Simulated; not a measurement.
# H4NF: a trial structure relaxed, part 3 of 4

Aim: relax H4NF from this start, HoCdCu4 type (F-43m, No. 216), and see where it ends.

DFT r2SCAN, scalar-relativistic, plane waves, PAW.

### Step 4. Full relaxation

Contents of input.yaml:

```yaml
crystal:
  lattice:
    - [0.0, 2.6253017572, 2.6253017572]
    - [2.6253017572, 0.0, 2.6253017572]
    - [2.6253017572, 2.6253017572, 0.0]
  atoms:
    - { symbol: H, position: [0.010466277, 0.3298445743, 0.3298445743] }
    - { symbol: H, position: [0.3298445743, 0.3298445743, 0.3298445743] }
    - { symbol: H, position: [0.3298445743, 0.010466277, 0.3298445743] }
    - { symbol: H, position: [0.3298445743, 0.3298445743, 0.010466277] }
    - { symbol: "N", position: [0.75, 0.75, 0.75], spin: 2.01 }
    - { symbol: F, position: [0.0, 0.0, 0.0], spin: 0.32 }
basis:
  ecutwfc: 500
kpoints:
  mp_grid: { grid: [12, 12, 12] }
hamiltonian:
  xc: r2scan
scf:
  occupations: { method: gaussian, width: 0.1 }
output:
  forces: true
  stress: true
  eigenvalues: true
  populations: true
magnetization:
  spin_polarized: true
relax:
  adjacent_minimum: "off"
  f_tol: 0.01
  max_steps: 80
  cell: { stress_tol: 0.05 }
```

The run is started by

```console
$ dft run input.yaml --threads 1 --pin off --max-ram 2560MiB --backend cpu --events-out ev --progress --plain --runs-dir out
```

Standard output:

```text
Warning: RAYON_NUM_THREADS=1 ignored (pool sized by the plan → 1); use --threads N
Engine: dft, aarch64-unknown-linux-gnu
Pseudopotentials: kind: paw
Pseudopotential: H, paw, valence charge 1, recommended cutoff 500 eV (meta_gga), H.paw
Pseudopotential: N, paw, valence charge 5, recommended cutoff 500 eV (meta_gga), N.paw
Pseudopotential: F, paw, valence charge 7, recommended cutoff 500 eV (meta_gga), F.paw
Functional definition: r2SCAN
  parameter k0 = 0.174
  parameter k1 = 0.065
  parameter a1 = 4.9479
  exchange = r2scan_x(k0 = k0, k1 = k1, a1 = a1)
  correlation = r2scan_c
Crystal: 6 atoms, lattice volume = 36.188 Å³
Basis set: ecut = 500 eV, 941 PW (Γ), exchange–correlation on 120×120×120 points (64 copies of the dense FFT grid, shifted against one another)
Bands: 16, of which v1, the nominal top of the filled ones, is band 8 counted from 1 (7 counted from 0)
Symmetry: 24 space group operations
Space group: F-43m (ITA 216), of the structure as read, at distance tolerance 3.3e-5 Å
Magnetic group: BNS 216.74 (UNI 1576), of the structure as read, at distance tolerance 3.3e-5 Å
k-points: 72 of 1728 (time reversal used)
Non-local potential: H, projectors of the file, l = 0: 2, l = 1: 1
Non-local potential: N, projectors of the file, l = 0: 2, l = 1: 2, l = 2: 1
Non-local potential: F, projectors of the file, l = 0: 2, l = 1: 2, l = 2: 1
PAW form: soft (Blöchl's): semilocal exchange-correlation on the pseudo side does not see the compensation charge
PAW frozen core: N, regenerated for the run's functional (the file was generated under x = pbe(κ = 0.804, μ = 0.2195149727645171), c = pbe(β = 0.06672455060314922))
PAW frozen core: F, regenerated for the run's functional (the file was generated under x = pbe(κ = 0.804, μ = 0.2195149727645171), c = pbe(β = 0.06672455060314922))
PAW one-centre angular grid: H, 302 points (default); XC on 160 Gauss nodes
PAW one-centre angular grid: N, 302 points (default); XC on 160 Gauss nodes
PAW one-centre angular grid: F, 302 points (default); XC on 160 Gauss nodes
Starting moments: Σ|m| = 2.33 μB on 2 of 6 sites
Initial wavefunctions: pseudopotential atomic-orbital guess
Functional: x = r2scan, c = r2scan; τ floored in thin density (d = 2e-4 eV/Å³)
SCF iter   1: F=—  HF=-1246.784633 eV  |F-HF|=—  |Δ(HF+E_count)|=         —  Δρ=4.69e-2 (↑4.69e-2 ↓4.51e-2)  dr2=2.96e0  dr2_τ=9.08e-2  dr2_m=7.71e-2  M=2.000 μB ∫|m|=2.389 μB  β_m=1.00  ethr=3.10e-3  ⟨swp⟩=5.1  Hψ=10971  notcnv=0
preconditioner: auto → none  [metal: Δε(μ)=0.026 eV  Ē_g=17.763 eV  σ=0.100 eV  W_gap=0.14  n_scr=8 (ndim 8)  ℏωp=24.7 eV  f_vac=0.000  D(μ)=1.53/eV (n_scr^D=14)  sad-step TF]
SCF iter   2: F=—  HF=-1246.532956 eV  |F-HF|=—  |Δ(HF+E_count)|=   2.52e-1  Δρ=2.84e-2 (↑2.84e-2 ↓1.49e-2)  dr2=4.70e-1  dr2_τ=1.27e-2  dr2_m=5.68e-2  M=2.000 μB ∫|m|=2.467 μB  β_m=0.30  ethr=3.10e-3  ⟨swp⟩=2.9  Hψ=5084  notcnv=0  defer=485  κ⁻¹=1.0e0(r=1)
SCF iter   3: F=—  HF=-1246.529578 eV  |F-HF|=—  |Δ(HF+E_count)|=   3.38e-3  Δρ=1.45e-2 (↑1.45e-2 ↓1.28e-2)  dr2=8.01e-2  dr2_τ=2.67e-3  dr2_m=3.25e-2  M=2.000 μB ∫|m|=2.494 μB  β_m=0.30  ethr=2.94e-3  ⟨swp⟩=2.0  Hψ=2530  notcnv=0  defer=486  κ⁻¹=6.7e-2(r=2)
SCF iter   4: F=—  HF=-1246.558553 eV  |F-HF|=—  |Δ(HF+E_count)|=   2.90e-2  Δρ=9.84e-3 (↑9.81e-3 ↓9.84e-3)  dr2=2.41e-2  dr2_τ=4.53e-4  dr2_m=2.22e-2  M=2.000 μB ∫|m|=2.518 μB  β_m=0.30  ethr=5.01e-4  ⟨swp⟩=1.9  Hψ=2402  notcnv=0  defer=488  κ⁻¹=8.1e-3(r=3)
SCF iter   5: F=—  HF=-1246.577463 eV  |F-HF|=—  |Δ(HF+E_count)|=   1.89e-2  Δρ=6.86e-3 (↑6.66e-3 ↓6.86e-3)  dr2=5.58e-4  dr2_τ=1.64e-4  dr2_m=1.49e-2  M=2.000 μB ∫|m|=2.535 μB  β_m=0.30  ethr=1.51e-4  ⟨swp⟩=2.6  Hψ=3531  notcnv=0  defer=488  κ⁻¹=1.6e-5(r=4)
SCF iter   6: F=—  HF=-1246.585698 eV  |F-HF|=—  |Δ(HF+E_count)|=   8.23e-3  Δρ=5.77e-3 (↑5.65e-3 ↓5.77e-3)  dr2=2.25e-4  dr2_τ=1.47e-4  dr2_m=1.08e-2  M=2.000 μB ∫|m|=2.557 μB  β_m=0.30  ethr=3.49e-6  ⟨swp⟩=2.0  Hψ=2907  notcnv=0  defer=488  κ⁻¹=1.0e-5(r=5)
SCF iter   7: F=—  HF=-1246.591239 eV  |F-HF|=—  |Δ(HF+E_count)|=   5.54e-3  Δρ=4.80e-3 (↑4.59e-3 ↓4.80e-3)  dr2=2.22e-4  dr2_τ=9.88e-5  dr2_m=7.27e-3  M=2.000 μB ∫|m|=2.575 μB  β_m=0.30  ethr=1.41e-6  ⟨swp⟩=2.0  Hψ=2997  notcnv=0  defer=488  κ⁻¹=5.2e-7(r=6)
SCF iter   8: F=—  HF=-1246.595152 eV  |F-HF|=—  |Δ(HF+E_count)|=   3.91e-3  Δρ=4.19e-3 (↑3.68e-3 ↓4.19e-3)  dr2=6.10e-4  dr2_τ=7.32e-5  dr2_m=5.02e-3  M=2.000 μB ∫|m|=2.590 μB  β_m=1.20  ethr=1.39e-6  ⟨swp⟩=2.1  Hψ=3137  notcnv=0  defer=488
Mixer restart at iter 8: flushing history
spin-set hold released at iteration 8 (site moments contracting): the magnetisation degrees of freedom join the quasi-Newton model from the next iteration; the mixer history was flushed
SCF iter   9: F=—  HF=-1246.601026 eV  |F-HF|=—  |Δ(HF+E_count)|=   5.87e-3  Δρ=1.29e-3 (↑1.22e-3 ↓1.29e-3)  dr2=4.64e-4  dr2_τ=9.72e-5  dr2_m=4.30e-4  M=2.000 μB ∫|m|=2.639 μB  β_m=1.20  ethr=1.39e-6  ⟨swp⟩=2.3  Hψ=3390  notcnv=0  defer=488  κ⁻¹=1.0e0(r=1)
SCF iter  10: F=—  HF=-1246.602400 eV  |F-HF|=—  |Δ(HF+E_count)|=   1.37e-3  Δρ=6.62e-4 (↑6.62e-4 ↓4.83e-4)  dr2=2.22e-4  dr2_τ=1.06e-5  dr2_m=1.59e-5  M=2.000 μB ∫|m|=2.662 μB  β_m=1.20  ethr=1.39e-6  ⟨swp⟩=2.0  Hψ=3327  notcnv=0  defer=488  κ⁻¹=1.6e-1(r=2)
SCF iter  11: F=—  HF=-1246.603146 eV  |F-HF|=—  |Δ(HF+E_count)|=   7.46e-4  Δρ=3.45e-4 (↑3.43e-4 ↓3.45e-4)  dr2=9.64e-5  dr2_τ=1.46e-6  dr2_m=4.05e-6  M=2.000 μB ∫|m|=2.664 μB  β_m=1.20  ethr=1.38e-6  ⟨swp⟩=2.0  Hψ=2105  notcnv=0  defer=488  κ⁻¹=2.2e-2(r=3)
SCF iter  12: F=—  HF=-1246.603997 eV  |F-HF|=—  |Δ(HF+E_count)|=   8.51e-4  Δρ=2.10e-4 (↑1.52e-4 ↓2.10e-4)  dr2=3.24e-5  dr2_τ=4.00e-7  dr2_m=5.01e-7  M=2.000 μB ∫|m|=2.668 μB  β_m=1.20  ethr=6.03e-7  ⟨swp⟩=2.1  Hψ=2931  notcnv=0  defer=488  κ⁻¹=4.2e-3(r=4)
SCF iter  13: F=—  HF=-1246.604399 eV  |F-HF|=—  |Δ(HF+E_count)|=   4.02e-4  Δρ=3.72e-5 (↑2.66e-5 ↓3.72e-5)  dr2=1.12e-6  dr2_τ=2.12e-8  dr2_m=1.05e-7  M=2.000 μB ∫|m|=2.671 μB  β_m=1.20  ethr=2.03e-7  ⟨swp⟩=2.0  Hψ=2854  notcnv=0  defer=488  κ⁻¹=3.6e-4(r=5)
SCF iter  14: F=—  HF=-1246.604398 eV  |F-HF|=—  |Δ(HF+E_count)|=   1.91e-7  Δρ=1.62e-5 (↑1.57e-5 ↓1.62e-5)  dr2=3.14e-7  dr2_τ=4.00e-9  dr2_m=2.98e-9  M=2.000 μB ∫|m|=2.671 μB  β_m=1.20  ethr=6.99e-9  ⟨swp⟩=2.1  Hψ=2844  notcnv=0  defer=488  κ⁻¹=4.2e-5(r=6)
SCF iter  15: F=—  HF=-1246.604399 eV  |F-HF|=—  |Δ(HF+E_count)|=   1.51e-7  Δρ=6.56e-6 (↑6.13e-6 ↓6.56e-6)  dr2=3.08e-8  dr2_τ=6.65e-10  dr2_m=4.22e-9  M=2.000 μB ∫|m|=2.671 μB  β_m=1.20  ethr=6.25e-10  ⟨swp⟩=9.0  Hψ=11784  notcnv=0  κ⁻¹=1.3e-5(r=7)
SCF iter  16: F=-1246.604399 eV  HF=-1246.604399 eV  |F-HF|=6.98e-8  |Δ(HF+E_count)|=   2.98e-7  Δρ=1.96e-6 (↑1.81e-6 ↓1.96e-6)  dr2=2.45e-9  dr2_τ=6.49e-11  dr2_m=6.64e-11  M=2.000 μB ∫|m|=2.671 μB  ethr=1.92e-10  ⟨swp⟩=5.0  Hψ=8714  notcnv=0
SCF 1 converged in 16 iterations: F = -1246.604399 eV  dr2 = 2.45e-9
relax step   1: F+E_penalty+E_count = -1246.60439898 eV  Δ(F+E_penalty+E_count) = +0.000e0 eV  max|allowed force component| = 2.090e-3 eV/Å  Δτ_max = 0.0000 Å  P = -0.220 GPa  Ω = 36.188 Å³  (16 SCF iters, dr2 threshold 1.00e-7 eV, accepted)
Crystal: 6 atoms, lattice volume = 36.059 Å³
Initial density: handed on by an earlier stage of this run
Starting moments: Σ|m| = 2.33 μB on 2 of 6 sites; this step starts from the density that it was given
Initial wavefunctions: those handed on with the density
iter 1 solved again at ethr=2.77e-7 eV; its pass at ethr=3.10e-3 eV (dr2=4.43e-5 eV) is discarded
SCF iter   1: F=—  HF=-1246.604405 eV  |F-HF|=—  |Δ(HF+E_count)|=         —  Δρ=2.40e-4 (↑1.38e-4 ↓2.40e-4)  dr2=4.63e-5  dr2_τ=2.60e-5  dr2_m=4.59e-6  M=2.000 μB ∫|m|=2.668 μB  β_m=1.20  ethr=2.77e-7  ⟨swp⟩=2.3  Hψ=13187  notcnv=0
preconditioner: auto → none  [metal: Δε(μ)=0.071 eV  Ē_g=17.946 eV  σ=0.100 eV  W_gap=0.35  n_scr=8 (ndim 8)  ℏωp=24.7 eV  f_vac=0.000  D(μ)=0.52/eV (n_scr^D=0)]
SCF iter   2: F=—  HF=-1246.604568 eV  |F-HF|=—  |Δ(HF+E_count)|=   1.63e-4  Δρ=1.49e-4 (↑1.11e-4 ↓1.49e-4)  dr2=1.26e-5  dr2_τ=4.95e-7  dr2_m=4.52e-7  M=2.000 μB ∫|m|=2.667 μB  β_m=1.20  ethr=2.77e-7  ⟨swp⟩=2.0  Hψ=3447  notcnv=0  κ⁻¹=1.0e0(r=1)
SCF iter   3: F=—  HF=-1246.604567 eV  |F-HF|=—  |Δ(HF+E_count)|=   8.78e-7  Δρ=6.14e-5 (↑6.14e-5 ↓5.91e-5)  dr2=3.64e-6  dr2_τ=6.67e-8  dr2_m=6.07e-8  M=2.000 μB ∫|m|=2.667 μB  β_m=1.20  ethr=7.90e-8  ⟨swp⟩=1.6  Hψ=2708  notcnv=0  κ⁻¹=3.8e-2(r=2)
SCF iter   4: F=—  HF=-1246.604567 eV  |F-HF|=—  |Δ(HF+E_count)|=   2.43e-8  Δρ=2.19e-5 (↑2.19e-5 ↓2.05e-5)  dr2=5.19e-7  dr2_τ=5.05e-9  dr2_m=2.25e-9  M=2.000 μB ∫|m|=2.667 μB  β_m=1.20  ethr=2.27e-8  ⟨swp⟩=2.0  Hψ=3370  notcnv=0  κ⁻¹=6.6e-3(r=3)
SCF iter   5: F=-1246.604568 eV  HF=-1246.604567 eV  |F-HF|=1.52e-7  |Δ(HF+E_count)|=   3.44e-7  Δρ=9.98e-6 (↑8.20e-6 ↓9.98e-6)  dr2=5.40e-8  dr2_τ=1.53e-9  dr2_m=4.75e-10  M=2.000 μB ∫|m|=2.666 μB  ethr=7.58e-10  ⟨swp⟩=4.6  Hψ=9064  notcnv=0
SCF 2 converged in 5 iterations: F = -1246.604568 eV  dr2 = 5.40e-8
relax step   2: F+E_penalty+E_count = -1246.60456752 eV  Δ(F+E_penalty+E_count) = -1.685e-4 eV  max|allowed force component| = 7.808e-4 eV/Å  Δτ_max = 0.0003 Å  P = +0.034 GPa  Ω = 36.059 Å³  energy of the carried Pulay correction = +9.385e-5 eV  (5 SCF iters, dr2 threshold 1.21e-7 eV, accepted)
Initial wavefunctions: pseudopotential atomic-orbital guess (no wavefunctions were taken with the density)
iter 1 solved again at ethr=5.64e-8 eV; its pass at ethr=3.10e-3 eV (dr2=9.03e-6 eV) is discarded
SCF iter   1: F=—  HF=-1246.604482 eV  |F-HF|=—  |Δ(HF+E_count)|=         —  Δρ=1.13e-5 (↑9.73e-6 ↓1.13e-5)  dr2=5.69e-8  dr2_τ=6.46e-9  dr2_m=1.29e-9  M=2.000 μB ∫|m|=2.666 μB  β_m=1.20  ethr=5.64e-8  ⟨swp⟩=2.8  Hψ=16686  notcnv=0
preconditioner: auto → none  [metal: Δε(μ)=0.072 eV  Ē_g=17.944 eV  σ=0.100 eV  W_gap=0.35  n_scr=8 (ndim 8)  ℏωp=24.7 eV  f_vac=0.000  D(μ)=0.52/eV (n_scr^D=0)]
SCF iter   2: F=—  HF=-1246.604483 eV  |F-HF|=—  |Δ(HF+E_count)|=   8.49e-7  Δρ=7.00e-6 (↑6.23e-6 ↓7.00e-6)  dr2=2.58e-8  dr2_τ=1.56e-9  dr2_m=4.63e-10  M=2.000 μB ∫|m|=2.666 μB  β_m=1.20  ethr=3.56e-10  ⟨swp⟩=2.4  Hψ=2931  notcnv=0  κ⁻¹=1.0e0(r=1)
SCF iter   3: F=—  HF=-1246.604483 eV  |F-HF|=—  |Δ(HF+E_count)|=   5.60e-8  Δρ=4.51e-6 (↑4.39e-6 ↓4.51e-6)  dr2=1.10e-8  dr2_τ=7.92e-10  dr2_m=3.61e-11  M=2.000 μB ∫|m|=2.666 μB  β_m=1.20  ethr=1.61e-10  ⟨swp⟩=2.3  Hψ=2733  notcnv=0  κ⁻¹=2.1e-1(r=2)
SCF iter   4: F=—  HF=-1246.604483 eV  |F-HF|=—  |Δ(HF+E_count)|=   4.37e-8  Δρ=7.13e-7 (↑7.13e-7 ↓3.84e-7)  dr2=2.25e-10  dr2_τ=1.18e-11  dr2_m=2.37e-11  M=2.000 μB ∫|m|=2.666 μB  β_m=1.20  ethr=6.90e-11  ⟨swp⟩=2.1  Hψ=3307  notcnv=0  κ⁻¹=2.1e-2(r=3)
SCF iter   5: F=—  HF=-1246.604483 eV  |F-HF|=—  |Δ(HF+E_count)|=  4.50e-10  Δρ=2.97e-7 (↑2.08e-7 ↓2.97e-7)  dr2=2.35e-11  dr2_τ=2.01e-12  dr2_m=3.01e-12  M=2.000 μB ∫|m|=2.666 μB  β_m=1.20  ethr=1.00e-12  ⟨swp⟩=4.0  Hψ=5812  notcnv=0  κ⁻¹=1.9e-3(r=4)
SCF iter   6: F=-1246.604483 eV  HF=-1246.604483 eV  |F-HF|=2.66e-11  |Δ(HF+E_count)|=  9.32e-12  Δρ=1.49e-7 (↑1.31e-7 ↓1.49e-7)  dr2=7.78e-12  dr2_τ=5.74e-13  dr2_m=4.68e-13  M=2.000 μB ∫|m|=2.666 μB  ethr=1.00e-12  ⟨swp⟩=3.0  Hψ=5100  notcnv=0
SCF 3 converged in 6 iterations: F = -1246.604483 eV  dr2 = 7.78e-12
relax step   3: F+E_penalty+E_count = -1246.60448342 eV  Δ(F+E_penalty+E_count) = +8.410e-5 eV  max|allowed force component| = 7.349e-4 eV/Å  Δτ_max = 0.0000 Å  P = +0.034 GPa  Ω = 36.059 Å³  stress off target by 3.42e-2 GPa  SCF on the basis re-selected at this cell (its energy is not comparable with the rows above)  (6 SCF iters)
basis re-selected at this cell: Δ(F+E_penalty+E_count) = +8.410e-5 eV, ΔP = +0.000 GPa vs the last step (what re-selecting the basis moved, of the pressure what is left beyond the Pulay correction that the steps carried, after the strain that the cell walked since its last selection, with what the two solves' SCF thresholds leave and, on support functions, any second-order correction that the steps lacked; it is no measure of the basis error at this ecutwfc). This SCF's stress stands 3.42e-2 GPa from its target on what of the cell is left free (relax.cell.stress_tol is 5.00e-2 GPa) and its largest allowed force component is 7.35e-4 eV/Å (relax.f_tol is 1.00e-2 eV/Å): within both
SCF converged after 6 iterations
Stability not checked: this state was not tested for a lower state beside it, because the mixer in use, unlike msr1, does not test its closes by its own steps (another_mixer; see scf.mixing.algorithm and scf.lower_state_search)
Magnetization: 2.0000 μB (9.0000 up, 7.0000 down)
Absolute magnetization: 2.6664 μB (∫|ρ↑−ρ↓|, with the PAW one-centre terms)
Spin contamination: 0.2404 ħ² per cell (⟨S²⟩ above its minimum at these occupations)
Per-site moments (μB) at R_I (Å): [(-0.031846446752801884, 0.4887332533028768), (-0.03184644675280182, 0.4887332533028768), (-0.03184644675280185, 0.4887332533028768), (-0.03184644675280192, 0.4887332533028768), (1.8289513078997126, 0.9367294874340931), (0.2842801032405739, 0.8832520637674978)]
Free energy (F): -1246.604483 eV
Harris-Foulkes:  -1246.604483 eV  (|F-HF|=2.66e-11)
Internal energy: -1246.601879 eV  (E = F + TS)
E sigma→0 (E₀):  -1246.603181 eV
Entropy (-TS):   -0.002604 eV (-0.434 meV/atom)
Fermi energy:    3.228391 eV
--- Per-component energies (eV) ---
  E_band       = -86.639298
  E_kinetic    = 373.596289
  E_local      = -871.477945  (includes V_loc(G=0)·N_el)
  E_nonlocal   = 125.717758
  E_hartree    = 300.605883
  E_xc         = -167.970290
  E_vxc        = -242.418526  (∫ρ·V_xc dr)
  E_paw        = -331.900389  (= ΣΔE_a)
  E_vpaw       = -89.211196  (= ΣTr[D̂ρ^β])
  E_aug_tail   = -0.000081  (compensation charges beyond the density's cutoff)
  E_vtau       = 15.942642  (kinetic-family band-sum trace: ∫τ·v_τ [+ j·A + Jᵃ·Aᵃ] dr)
  E_ewald      = -675.112148
  E_core_change = -0.060956  (= ΣΔE_core)
  E_smearing   = -0.002604  (= −TS)
  E_closure    = -0.000000  (closes the sum)
  Σ components = -1246.604483   (vs F -1246.604483, Δ=0.00e0)
--- Forces (eV/Å), atoms counted from 1 ---
  atom   1  H      0.00073490    -0.00073490    -0.00073490
  atom   2  H      0.00073490     0.00073490     0.00073490
  atom   3  H     -0.00073490     0.00073490    -0.00073490
  atom   4  H     -0.00073490    -0.00073490     0.00073490
  atom   5  N     -0.00000000     0.00000000     0.00000000
  atom   6  F     -0.00000000     0.00000000     0.00000000
  max |Σ_I F_I| component: 3.47e-16 eV/Å
--- Stress (GPa, compression-positive) ---
        0.034208      -0.000000      -0.000000
       -0.000000       0.034208       0.000000
       -0.000000       0.000000       0.034208
  P = ⅓ Tr σ = 0.0342 GPa (0.342 kbar)
--- Band table (eV; the first three rows and the last of 144) ---
  k-point 0 ↑: bands = ["-21.4800", "-12.7366", "-7.7407", "-1.7446", "-1.7446", "-1.7446", "0.3515", "0.3515", "0.3515", "6.6676", "6.6676", "6.6676", "12.6526", "18.1474", "18.1474", "18.3030"]
  k-point 1 ↑: bands = ["-21.4638", "-12.7350", "-7.8209", "-1.8262", "-1.7943", "-1.7943", "0.4085", "0.4085", "0.5281", "6.4390", "6.6078", "6.6078", "13.0628", "18.2285", "18.3242", "18.3242"]
  k-point 2 ↑: bands = ["-21.4193", "-12.7256", "-8.0586", "-1.9159", "-1.9159", "-1.9159", "0.5452", "0.5452", "0.8735", "5.9414", "6.4611", "6.4611", "13.9987", "18.2221", "18.5641", "18.5641"]
  k-point 71 ↓: bands = ["-20.5174", "-9.6214", "-8.5427", "-2.8422", "-0.5369", "-0.4954", "2.0445", "2.1141", "5.3646", "5.9194", "7.9065", "8.1428", "17.0716", "19.7309", "21.2240", "21.2433"]
--- Relaxed structure (2 steps of the walk, 2 accepted, 1 SCFs on fresh bases) ---
  F+E_penalty+E_count = -1246.60448342 eV   max|allowed force component| = 7.349e-4 eV/Å   (the final SCF, on the basis selected at the relaxed cell)
  cell:  # Å, volume = 36.0586 Å³
    - [1.6241498354854693e-34, 2.622162529589983, 2.622162529589983]
    - [2.622162529589983, -2.706916392475782e-34, 2.622162529589983]
    - [2.622162529589983, 2.622162529589983, -2.5476860164477946e-34]
  atoms:
    - { symbol: H, position: [0.010373637684003956, 0.329875454105332, 0.329875454105332] }
    - { symbol: H, position: [0.329875454105332, 0.329875454105332, 0.329875454105332] }
    - { symbol: H, position: [0.329875454105332, 0.010373637684003956, 0.329875454105332] }
    - { symbol: H, position: [0.329875454105332, 0.329875454105332, 0.010373637684003956] }
    - { symbol: N, position: [0.7499999999999999, 0.7499999999999999, 0.7499999999999999] }
    - { symbol: F, position: [1.7489213913480774e-17, 1.7490934671500163e-17, 1.7492655429519557e-17] }
--- Löwdin populations: 6 sites ---
  site symbol       q [e]    m [muB]
     0      H      0.7442    -0.1044
     1      H      0.7442    -0.1044
     2      H      0.7442    -0.1044
     3      H      0.7442    -0.1044
     4      N      5.3354     2.1601
     5      F      7.5249     0.2688
  spilling = 0.010193 (of n_electrons = 16.000000)
```

It took 68 s on 1 thread of Arm Neoverse V1, shared host; peak memory 0.52 GiB.

Step by step:

```csv
step,E - E(step 1) (eV/cell),largest force component (eV/Å),pressure (GPa),volume (Å³)
1,0.0000,0.0021,-0.22,36.19
2,-0.0002,0.0008,0.03,36.06
3,-0.0001,0.0007,0.03,36.06
```

Step 1 is the start. Step 3 repeats the geometry before it on a plane-wave basis chosen anew for that cell, so its energy need not be comparable with the rows above.

Lengths and angles in the start's conventional setting:

|  | before | after | change |
| --- | --- | --- | --- |
| a (Å) | 5.251 | 5.244 | -0.1 % |
| b (Å) | 5.251 | 5.244 | -0.1 % |
| c (Å) | 5.251 | 5.244 | -0.1 % |
| volume (Å³/atom) | 6.03 | 6.01 | -0.4 % |
| shortest distance (Å) | 1.186 | 1.185 | -0.1 % |
| space group (0.01 Å) | F-43m | F-43m | same |

Forces and stress were held to the start's 24 operations: a distortion of lower symmetry was not tested.

By site:

```tsv
atom	moment in the atom's sphere (μB)	Löwdin electrons
H1	-0.03	0.74
H2	-0.03	0.74
H3	-0.03	0.74
H4	-0.03	0.74
N5	1.83	5.34
F6	0.28	7.53
```

The Löwdin counts miss 0.16 of the 16 electrons, which the atomic orbitals do not span, so they are no charges.

(Continued in part 4 of 4.)
